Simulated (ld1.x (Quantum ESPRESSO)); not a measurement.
# Pt: variants of one PAW potential

One potential is built and tested. Then one design choice at a time is changed, to learn what it costs or gains.

Program: ld1.x (Quantum ESPRESSO) 7.5. Reference atom: PBE, fully relativistic, spherical and spin-unpolarised. All values are calculated.

### Step 1. The atom and the settings

Typed settings, in words:

- element: platinum (Pt, Z = 78)
- type: PAW
- frozen core: [Kr] 4d10 4f14
- valence charge: 18
- reference configuration: 5s2 5p6 5d9.5 6s0.5 6p0
- partial waves: 5s (bound): rcut 1.25, rcutus 1.35 bohr; 6s (bound): rcut 1.25, rcutus 1.35 bohr; 5p (bound): rcut 1.55, rcutus 1.75 bohr; 6p (bound, empty): rcut 1.55, rcutus 1.75 bohr; 5d (bound): rcut 1.25, rcutus 1.50 bohr; 5d channel at 0.2 Ry: rcut 1.25, rcutus 1.50 bohr
- local potential: all-electron potential smoothed inside 1.60 bohr (lloc = -1)
- core correction: a·sin(br)/r model core inside 0.80 bohr
- augmentation charge: GAUSS, radius 1.20 bohr

The nodes and maxima of the atom's own shells, from an earlier all-electron run, set the scale for the radii.

All-electron outer shells of the reference configuration (PBE, scalar-relativistic, ld1.x):

```
shell  level (eV)  outermost node (bohr)  outermost maximum (bohr)
   4d     -305.54                   0.20                      0.42
   5s     -100.56                   0.49                      0.87
   4f      -68.79                      –                      0.38
   5p      -54.84                   0.53                      0.98
   5d       -5.27                   0.57                      1.28
   6s       -5.26                   1.14                      2.41
   6p       -0.69                   1.37                      3.83
```

### Step 2. The first potential

Pt.in reads:

```
 &input
   title='Pt', zed=78., rel=2, dft='PBE', iswitch=3,
   config='[Xe] 4f14 5d9.5 6s0.5 6p0', rel_dist='average',
   nld=5, rlderiv=1.90, eminld=-9.0, emaxld=5.0, deld=0.04
 /
 &inputp
   pseudotype=3, lpaw=.true., tm=.true., lloc=-1, rcloc=1.60,
   nlcc=.true., rcore=0.80,
   which_augfun='GAUSS', rmatch_augfun=1.20,
   file_pseudopw='Pt.UPF', file_wfcaegen='ae.wfc', file_wfcncgen='nc.wfc', file_beta='beta', file_chi='chi', file_wfcusgen='us.wfc'
 /
6
5S  1  0   2.00   0.00  1.25  1.35  0.0
6S  2  0   0.50   0.00  1.25  1.35  0.0
5P  2  1   6.00   0.00  1.55  1.75  0.0
6P  3  1   0.00   0.00  1.55  1.75  0.0
5D  3  2   9.50   0.00  1.25  1.50  0.0
5D  3  2   0.00   0.20  1.25  1.50  0.0
 &test
   configts(1)='5s2 5p6 5d9.5 6s0.5 6p0'
 /
```

Started as:

```sh
$ ld1.x < Pt.in > Pt.out
```

The output, Pt.out (without the banner and most projector matrices):

```text
     Program LD1 v.7.5
 state nlj           5           2   1.5000000000000000       not converged
 state nlj           5           2   2.5000000000000000       not converged
 state nlj           6           1   1.5000000000000000       not converged
 state nlj           5           1  0.50000000000000000       not converged
 state nlj           5           1   1.5000000000000000       not converged
 state nlj           4           3   2.5000000000000000       not converged
 state nlj           4           3   3.5000000000000000       not converged
 state nlj           5           2   1.5000000000000000       not converged
 state nlj           5           2   2.5000000000000000       not converged
 state nlj           6           0  0.50000000000000000       not converged
 state nlj           6           1  0.50000000000000000       not converged
 state nlj           6           1   1.5000000000000000       not converged
 classical turning point too close to mesh           6           1           1
     --------------------------- All-electron run ----------------------------

     Pt
     dirac relativistic calculation

     atomic number is 78.00
     dft =PBE   lsd =0 sic =0 latt =0  beta=0.20 tr2=1.0E-14
     Exchange-correlation= PBE
                           (   1   4   3   4   0   0   0)
     mesh =1277 r(mesh) =  98.81913 a.u. xmin = -7.00 dx = 0.01250
     1 Ry =  13.60569312 eV, c = 137.03599908

     n l j   nl                  e(Ry)          e(Ha)          e(eV)
     Spin orbit split results
     1 0 0.5 1S 1( 2.00)     -5755.9299     -2877.9650    -78313.4159
     2 0 0.5 2S 1( 2.00)     -1010.2733      -505.1367    -13745.4691
     2 1 0.5 2P 1( 2.00)      -968.1319      -484.0660    -13172.1058
     2 1 1.5 2P 1( 4.00)      -841.0352      -420.5176    -11442.8668
     3 0 0.5 3S 1( 2.00)      -237.2090      -118.6045     -3227.3930
     3 1 0.5 3P 1( 2.00)      -218.3274      -109.1637     -2970.4949
     3 1 1.5 3P 1( 4.00)      -190.3880       -95.1940     -2590.3610
     4 0 0.5 4S 1( 2.00)       -50.8971       -25.4485      -692.4903
     4 1 0.5 4P 1( 2.00)       -42.8912       -21.4456      -583.5640
     4 1 1.5 4P 1( 4.00)       -36.2376       -18.1188      -493.0380
     3 2 1.5 3D 1( 4.00)      -159.0137       -79.5069     -2163.4918
     3 2 2.5 3D 1( 6.00)      -152.9932       -76.4966     -2081.5779
     5 0 0.5 5S 1( 2.00)        -7.3742        -3.6871      -100.3314
     5 1 0.5 5P 1( 2.00)        -4.8277        -2.4138       -65.6842
     5 1 1.5 5P 1( 4.00)        -3.7346        -1.8673       -50.8122
     4 2 1.5 4D 1( 4.00)       -23.1434       -11.5717      -314.8816
     4 2 2.5 4D 1( 6.00)       -21.9063       -10.9532      -298.0504
     4 3 2.5 4F 1( 6.00)        -5.1836        -2.5918       -70.5267
     4 3 3.5 4F 1( 8.00)        -4.9298        -2.4649       -67.0734
     5 2 1.5 5D 1( 3.80)        -0.4474        -0.2237        -6.0873
     5 2 2.5 5D 1( 5.70)        -0.3529        -0.1764        -4.8012
     6 0 0.5 6S 1( 0.50)        -0.3883        -0.1942        -5.2831
     6 1 0.5 6P 1( 0.00)        -0.0754        -0.0377        -1.0260
     6 1 1.5 6P 1( 0.00)        -0.0443        -0.0222        -0.6033
     Averaged results
     1 0     1S 1( 2.00)     -5755.9299     -2877.9650    -78313.4159
     2 0     2S 1( 2.00)     -1010.2733      -505.1367    -13745.4691
     2 1     2P 1( 6.00)      -883.4008      -441.7004    -12019.2798
     3 0     3S 1( 2.00)      -237.2090      -118.6045     -3227.3930
     3 1     3P 1( 6.00)      -199.7011       -99.8506     -2717.0723
     4 0     4S 1( 2.00)       -50.8971       -25.4485      -692.4903
     4 1     4P 1( 6.00)       -38.4555       -19.2277      -523.2133
     3 2     3D 1(10.00)      -155.4014       -77.7007     -2114.3434
     5 0     5S 1( 2.00)        -7.3742        -3.6871      -100.3314
     5 1     5P 1( 6.00)        -4.0990        -2.0495       -55.7695
     4 2     4D 1(10.00)       -22.4011       -11.2006      -304.7829
     4 3     4F 1(14.00)        -5.0386        -2.5193       -68.5534
     5 2     5D 1( 9.50)        -0.3907        -0.1953        -5.3156
     6 0     6S 1( 0.50)        -0.3883        -0.1942        -5.2831
     6 1     6P 1( 0.00)        -0.0547        -0.0273        -0.7442

     final scf error:  3.1E-15 reached in  30 iterations

     Etot =  -36893.539594 Ry,  -18446.769797 Ha, -501962.177930 eV

     Ekin =   42227.562139 Ry,   21113.781069 Ha,  574535.251789 eV
     Encl =  -92790.798741 Ry,  -46395.399370 Ha,-1262483.132301 eV
     Eh   =   14384.269247 Ry,    7192.134624 Ha,  195707.953178 eV
     Exc  =    -714.572239 Ry,    -357.286119 Ha,   -9722.250597 eV

     normalization and overlap integrals

     s(1S/1S) =  1.000000  <r> =   0.0171  <r2> =    0.0004  r(max) =   0.0106
     s(2S/2S) =  1.000000  <r> =   0.0717  <r2> =    0.0061  r(max) =   0.0612
     s(2P/2P) =  1.000000  <r> =   0.0591  <r2> =    0.0044  r(max) =   0.0459
     s(2P/2P) =  1.000000  <r> =   0.0675  <r2> =    0.0055  r(max) =   0.0526
     s(3S/3S) =  1.000000  <r> =   0.1865  <r2> =    0.0399  r(max) =   0.1726
     s(3P/3P) =  1.000000  <r> =   0.1768  <r2> =    0.0365  r(max) =   0.1622
     s(3P/3P) =  1.000000  <r> =   0.1923  <r2> =    0.0429  r(max) =   0.1770
     s(4S/4S) =  1.000000  <r> =   0.4149  <r2> =    0.1945  r(max) =   0.3890
     s(4P/4P) =  1.000000  <r> =   0.4179  <r2> =    0.1989  r(max) =   0.3890
     s(4P/4P) =  1.000000  <r> =   0.4518  <r2> =    0.2321  r(max) =   0.4193
     s(3D/3D) =  1.000000  <r> =   0.1676  <r2> =    0.0330  r(max) =   0.1378
     s(3D/3D) =  1.000000  <r> =   0.1723  <r2> =    0.0347  r(max) =   0.1413
     s(5S/5S) =  1.000000  <r> =   0.9540  <r2> =    1.0223  r(max) =   0.8657
     s(5P/5P) =  1.000000  <r> =   1.0365  <r2> =    1.2163  r(max) =   0.9215
     s(5P/5P) =  1.000000  <r> =   1.1380  <r2> =    1.4689  r(max) =   1.0058
     s(4D/4D) =  1.000000  <r> =   0.4617  <r2> =    0.2467  r(max) =   0.4141
     s(4D/4D) =  1.000000  <r> =   0.4729  <r2> =    0.2586  r(max) =   0.4246
     s(4F/4F) =  1.000000  <r> =   0.5126  <r2> =    0.3203  r(max) =   0.3842
     s(4F/4F) =  1.000000  <r> =   0.5200  <r2> =    0.3297  r(max) =   0.3890
     s(5D/5D) =  1.000000  <r> =   1.6777  <r2> =    3.4368  r(max) =   1.2439
     s(5D/5D) =  1.000000  <r> =   1.7773  <r2> =    3.8999  r(max) =   1.2915
     s(6S/6S) =  1.000000  <r> =   2.9881  <r2> =   10.3376  r(max) =   2.4128
     s(6P/6P) =  1.000000  <r> =   4.6829  <r2> =   26.6161  r(max) =   3.3814
     s(6P/6P) =  1.000000  <r> =   5.5643  <r2> =   37.8598  r(max) =   4.0281

     ------------------------ End of All-electron run ------------------------

     --------------------- Generating PAW atomic setup --------------------

      Generating local potential from pseudized AE potential:
      Matching radius rcloc =   1.6000

      Local pseudo, rcloc= 1.597 Estimated cut-off energy=    10.02 Ry

      Computing core charge for nlcc:

       r > 0.80 : true rho core
       r < 0.80 : rho core = a sin(br)/r    a=  36.98  b=   3.35

      Integrated core pseudo-charge :  11.62

     Fully relativistic calculation: |psi|^2

     Wfc 5S LC norm =  0.99944991 SC norm =  0.00054989 missing  0.00000020
     Speed at rcutus      0.976 a.u.,  v/c =  0.007122,  (v/c)^2 = -0.00005072

     Wfc 6S LC norm =  0.99994643 SC norm =  0.00005005 missing  0.00000352
     Speed at rcutus      0.460 a.u.,  v/c =  0.003358,  (v/c)^2 =  0.00001128

     Wfc 5P LC norm =  0.99953420 SC norm =  0.00046558 missing  0.00000022
     Speed at rcutus      0.583 a.u.,  v/c =  0.004256,  (v/c)^2 = -0.00001811

     Wfc 5P LC norm =  0.99960798 SC norm =  0.00039068 missing  0.00000134
     Speed at rcutus      0.541 a.u.,  v/c =  0.003951,  (v/c)^2 = -0.00001561

     Wfc 6P LC norm =  0.99998027 SC norm =  0.00001850 missing  0.00000123
     Speed at rcutus      0.371 a.u.,  v/c =  0.002709,  (v/c)^2 =  0.00000734

     Wfc 6P LC norm =  0.99998679 SC norm =  0.00001051 missing  0.00000270
     Speed at rcutus      0.217 a.u.,  v/c =  0.001581,  (v/c)^2 =  0.00000250

     Wfc 5D LC norm =  0.99980777 SC norm =  0.00019218 missing  0.00000005
     Speed at rcutus      1.526 a.u.,  v/c =  0.011139,  (v/c)^2 =  0.00012407

     Wfc 5D LC norm =  0.99982594 SC norm =  0.00016494 missing  0.00000912
     Speed at rcutus      1.523 a.u.,  v/c =  0.011115,  (v/c)^2 =  0.00012355
      Wfc-us  5S rcutus= 1.341  Estimated cut-off energy=    29.76 Ry
      Wfc-us  6S rcutus= 1.341  Estimated cut-off energy=    56.47 Ry
      Wfc-us  5P rcutus= 1.765  Estimated cut-off energy=    27.99 Ry
      Wfc-us  5P rcutus= 1.765  Estimated cut-off energy=    27.44 Ry
      Wfc-us  6P rcutus= 1.765  Estimated cut-off energy=    51.96 Ry
      Wfc-us  6P rcutus= 1.765  Estimated cut-off energy=    50.10 Ry
      Wfc-us  5D rcutus= 1.482  Estimated cut-off energy=    51.57 Ry
      Wfc-us  5D rcutus= 1.482  Estimated cut-off energy=    51.33 Ry
      Wfc-us  5D rcutus= 1.482  Estimated cut-off energy=    53.13 Ry
      Wfc-us  5D rcutus= 1.482  Estimated cut-off energy=    52.56 Ry

     Required augmentation: GAUSS   radius:    1.200000
     Message from routine us2paw:
     GAUSS augmentation functions are ususally harder than BESSEL; use BESSEL instead unless you have discontinuity in local potential

     Estimated PAW energy = -922.654570 Ryd

     The PAW screened D coefficients
    13.72532     4.08463     0.00000     0.00000     0.00000     0.00000
     0.00000     0.00000     0.00000     0.00000
     4.08463     1.21998     0.00000     0.00000     0.00000     0.00000
     0.00000     0.00000     0.00000     0.00000
     0.00000     0.00000    -1.02162     0.00000     1.05683     0.00000
     0.00000     0.00000     0.00000     0.00000
     0.00000     0.00000     0.00000     0.75892     0.00000     0.74255
     0.00000     0.00000     0.00000     0.00000
     0.00000     0.00000     1.05683     0.00000     0.32410     0.00000
     0.00000     0.00000     0.00000     0.00000
     0.00000     0.00000     0.00000     0.74255     0.00000     0.17903
     0.00000     0.00000     0.00000     0.00000
     0.00000     0.00000     0.00000     0.00000     0.00000     0.00000
     0.04653     0.00000     0.03217     0.00000
     0.00000     0.00000     0.00000     0.00000     0.00000     0.00000
     0.00000     0.13423     0.00000     0.10229
     0.00000     0.00000     0.00000     0.00000     0.00000     0.00000
     0.03217     0.00000     0.02324     0.00000
     0.00000     0.00000     0.00000     0.00000     0.00000     0.00000
     0.00000     0.10229     0.00000     0.07866

     The PAW descreened D coefficients (US)
    -1.40631    -0.50836     0.00000     0.00000     0.00000     0.00000
     0.00000     0.00000     0.00000     0.00000
    -0.50836    -0.22337     0.00000     0.00000     0.00000     0.00000
     0.00000     0.00000     0.00000     0.00000
     0.00000     0.00000     3.01398     0.00000    -1.50860     0.00000
     0.00000     0.00000     0.00000     0.00000
     0.00000     0.00000     0.00000     1.59361     0.00000    -0.77521
     0.00000     0.00000     0.00000     0.00000
     0.00000     0.00000    -1.50860     0.00000    -1.59001     0.00000
     0.00000     0.00000     0.00000     0.00000
     0.00000     0.00000     0.00000    -0.77521     0.00000    -0.52949
     0.00000     0.00000     0.00000     0.00000
     0.00000     0.00000     0.00000     0.00000     0.00000     0.00000
    -0.39913     0.00000    -0.28049     0.00000
     0.00000     0.00000     0.00000     0.00000     0.00000     0.00000
     0.00000    -0.36102     0.00000    -0.27032
     0.00000     0.00000     0.00000     0.00000     0.00000     0.00000
    -0.28049     0.00000    -0.19510     0.00000
     0.00000     0.00000     0.00000     0.00000     0.00000     0.00000
     0.00000    -0.27032     0.00000    -0.20128

     ------------------- End of pseudopotential generation -------------------

 state nlj           5           2   1.5000000000000000       not converged
 state nlj           5           2   2.5000000000000000       not converged
 state nlj           6           1   1.5000000000000000       not converged
 state nlj           5           1  0.50000000000000000       not converged
 state nlj           5           1   1.5000000000000000       not converged
 state nlj           4           3   2.5000000000000000       not converged
 state nlj           4           3   3.5000000000000000       not converged
 state nlj           5           2   1.5000000000000000       not converged
 state nlj           5           2   2.5000000000000000       not converged
 state nlj           6           0  0.50000000000000000       not converged
 state nlj           6           1  0.50000000000000000       not converged
 state nlj           6           1   1.5000000000000000       not converged
 classical turning point too close to mesh           6           1           1
     [... the all-electron block is printed once more ...]


     Computing logarithmic derivative in   1.89091
     Computing logarithmic derivative in   1.89091
     Computing the partial wave expansion
     R is outside the sphere for l=    0 j= 0.50
     R is outside the sphere for l=    0 j= 0.50
     R is outside the sphere for l=    1 j= 0.50
     R is outside the sphere for l=    1 j= 0.50
     R is outside the sphere for l=    1 j= 1.50
     R is outside the sphere for l=    1 j= 1.50
     R is outside the sphere for l=    2 j= 1.50
     R is outside the sphere for l=    2 j= 1.50
     R is outside the sphere for l=    2 j= 2.50
     R is outside the sphere for l=    2 j= 2.50

     ---------------------- Testing the pseudopotential ----------------------

     Pt
     dirac relativistic calculation

     atomic number is 78.00   valence charge is 18.00
     dft = SLA  PW   PBX  PBC   lsd =0 sic =0 latt =0  beta=0.20 tr2=1.0E-14
     mesh =1277 r(mesh) =  98.81913 xmin = -7.00 dx = 0.01250

     n l  j  nl             e AE (Ry)       e PS (Ry)    De AE-PS (Ry)
     1 0 0.5 5S   1( 2.00)       -7.37422       -7.37421       -0.00001
     2 1 0.5 5P   1( 2.00)       -4.82770       -4.82769       -0.00001
     2 1 1.5 5P   1( 4.00)       -3.73462       -3.73462       -0.00001
     3 2 1.5 5D   1( 3.80)       -0.44740       -0.44739       -0.00001
     3 2 2.5 5D   1( 5.70)       -0.35288       -0.35289        0.00001
     2 0 0.5 6S   1( 0.50)       -0.38830       -0.38830       -0.00001
     3 1 0.5 6P   1( 0.00)       -0.07541       -0.07540       -0.00000
     3 1 1.5 6P   1( 0.00)       -0.04434       -0.04434        0.00000

     eps = 8.6E-16  iter =  8

     Etot =  -36893.539594 Ry,  -18446.769797 Ha, -501962.177930 eV
     Etotps =  -922.654546 Ry,    -461.327273 Ha,  -12553.354612 eV

     Ekin =     426.288031 Ry,     213.144016 Ha,    5799.944138 eV
     Encl =    -839.193418 Ry,    -419.596709 Ha,  -11417.808115 eV
     Ehrt =     204.823183 Ry,     102.411592 Ha,    2786.761378 eV
     Ecxc =    -714.572343 Ry,    -357.286171 Ha,   -9722.252012 eV
     (Ecc =     -29.069673 Ry,     -14.534837 Ha,    -395.513051 eV)

     ---------------------- End of pseudopotential test ----------------------
```

It took 9.3 s on 1 thread, shared host. (Generation and the later configuration tests together.)

(Continued in part 2 of 3.)
